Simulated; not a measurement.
# CH3FOSSi: vertical energies of changing the electron count, by script

What does it cost to change the electron count of CH3FOSSi? A script is to give vertical energies of changing the electron count; the system is CH3FOSSi.

All numbers are computed with an electronic-structure code through its Python package. Level of theory: CAM-B3LYP/def2-SVPD.

### Step 1. The system

Bond lengths: O1–Si2 1.601 Å, Si2–F3 1.562 Å, Si2–C4 1.740 Å, Si2–S5 2.234 Å, C4–S5 1.672 Å, O1–H6 1.034 Å, C4–H7 1.134 Å, C4–H8 1.066 Å. Angles: O1–Si2–F3 111.0°, O1–Si2–C4 128.2°, O1–Si2–S5 102.6°, F3–Si2–C4 116.3°, F3–Si2–S5 102.9°, C4–Si2–S5 47.8°, Si2–O1–H6 114.0°, Si2–C4–S5 81.8°, Si2–C4–H7 114.6°, Si2–C4–H8 119.7°, S5–C4–H7 113.3°, S5–C4–H8 117.0°, H7–C4–H8 108.6°, Si2–S5–C4 50.4°.

The script holds or builds the structure itself.

### Step 2. Script

ip_ch3fossi.py reads:

```python
"""Vertical ionisation energy and electron affinity of CH3FOSSi."""

import dft as az


def energy(molecule, charge=0, unpaired=0):
    calc = (
        molecule.calculation()
        .basis(gaussian="def2-SVPD")
        .functional("CAM-B3LYP")
    )
    if charge:
        calc = calc.charge(charge)
    if unpaired:
        calc = calc.spin("collinear", total=unpaired)
    report = calc.run(threads=1).report
    if report["published_state_doubts"]:
        print("  doubts:", report["published_state_doubts"])
    return report["free_energy_ev"]


def main() -> None:
    geometry_ang = [
        ("O", [-0.1193, 1.0981, 1.5505]),
        ("Si", [0.441, -0.0559, 0.5933]),
        ("F", [1.9977, 0.0156, 0.4799]),
        ("C", [-0.3878, -0.8806, -0.6958]),
        ("S", [-0.2366, 0.6156, -1.4271]),
        ("H", [-0.2219, 2.0166, 1.0872]),
        ("H", [-1.4614, -1.1605, -0.4632]),
        ("H", [0.0805, -1.7061, -1.1806]),
    ]
    molecule = az.Crystal.molecule()
    for symbol, xyz in geometry_ang:
        molecule = molecule.atom(symbol, xyz)

    # total-energy differences at one geometry
    parent = energy(molecule, 0, 0)
    cation = energy(molecule, 1, 1)
    print(f"E(N)   = {parent:.5f} eV")
    print(f"E(N-1) = {cation:.5f} eV  (1 unpaired)")
    print(f"vertical ionisation energy {cation - parent:.3f} eV")
    anion = energy(molecule, -1, 1)
    print(f"E(N+1) = {anion:.5f} eV  (1 unpaired)")
    print(f"vertical electron affinity {parent - anion:.3f} eV" + ("" if anion < parent else " (unbound in this basis)"))
    print(f"fundamental gap IP - EA = {cation + anion - 2 * parent:.3f} eV")


if __name__ == "__main__":
    main()
```

### Step 3. The input behind the calls

The engine receives this input (first run):

```yaml
crystal:
  periodic: [false, false, false]
  atoms:
    - { symbol: O, position_ang: [-0.1193, 1.0981, 1.5505] }
    - { symbol: Si, position_ang: [0.441, -0.0559, 0.5933] }
    - { symbol: F, position_ang: [1.9977, 0.0156, 0.4799] }
    - { symbol: C, position_ang: [-0.3878, -0.8806, -0.6958] }
    - { symbol: S, position_ang: [-0.2366, 0.6156, -1.4271] }
    - { symbol: H, position_ang: [-0.2219, 2.0166, 1.0872] }
    - { symbol: H, position_ang: [-1.4614, -1.1605, -0.4632] }
    - { symbol: H, position_ang: [0.0805, -1.7061, -1.1806] }
basis:
  gaussian:
    orbitals: def2-SVPD
hamiltonian:
  xc: cam_b3lyp
```

### Step 4. Launch

Command:

```console
> python ip_ch3fossi.py
```

The program printed:

```text
E(N)   = -24552.48420 eV
E(N-1) = -24543.90941 eV  (1 unpaired)
vertical ionisation energy 8.575 eV
E(N+1) = -24553.23313 eV  (1 unpaired)
vertical electron affinity 0.749 eV
fundamental gap IP - EA = 7.826 eV
```

It took 52 s on 1 thread of Arm Neoverse V1, shared host; peak memory 0.81 GiB.

### Step 5. What changed from run to run

The engine's inputs for the other runs:

Run 2, against run 1:

```diff
@@ -16,0 +17,4 @@
+magnetization:
+  spin_polarized: true
+  initial_magnetization: 1.0
+total_charge: 1.0
```

Run 3, against run 1:

```diff
@@ -16,0 +17,4 @@
+magnetization:
+  spin_polarized: true
+  initial_magnetization: 1.0
+total_charge: -1.0
```

### Step 6. The engine's runs

From the records of these 3 runs:

| run | system | unpaired or total moment | energy (eV) | <S²> | SCF cycles | CPU time (s) |
| --- | --- | --- | --- | --- | --- | --- |
| 1 | CH3FOSSi | not set | -24552.4842 | 0.00 | 19 | 6.4 |
| 2 | CH3FOSSi, charge +1 | 1 | -24543.9094 | 0.75 | 35 | 32 |
| 3 | CH3FOSSi, charge -1 | 1 | -24553.2331 | 0.75 | 20 | 13 |

Totals carry meaning only in balanced differences at one level of theory.

### Step 7. What came out

| quantity | value |
| --- | --- |
| vertical ionisation energy | 8.575 eV |
| vertical electron affinity | 0.749 eV |
| runs compared | 3 |

In words: The ionisation energy is a difference of two total energies at the neutral geometry. The anion lies below the neutral molecule at this geometry. At this unrelaxed geometry removing an electron costs 8.57 eV and adding one releases 0.75 eV. The geometry is a force-field or estimated start, not a minimum of this method, and the basis set is short of its limit. All parts are taken at fixed geometry, without zero-point energy. At an unrelaxed start these energies can be a whole eV from those at the minimum, and a small affinity can change sign.
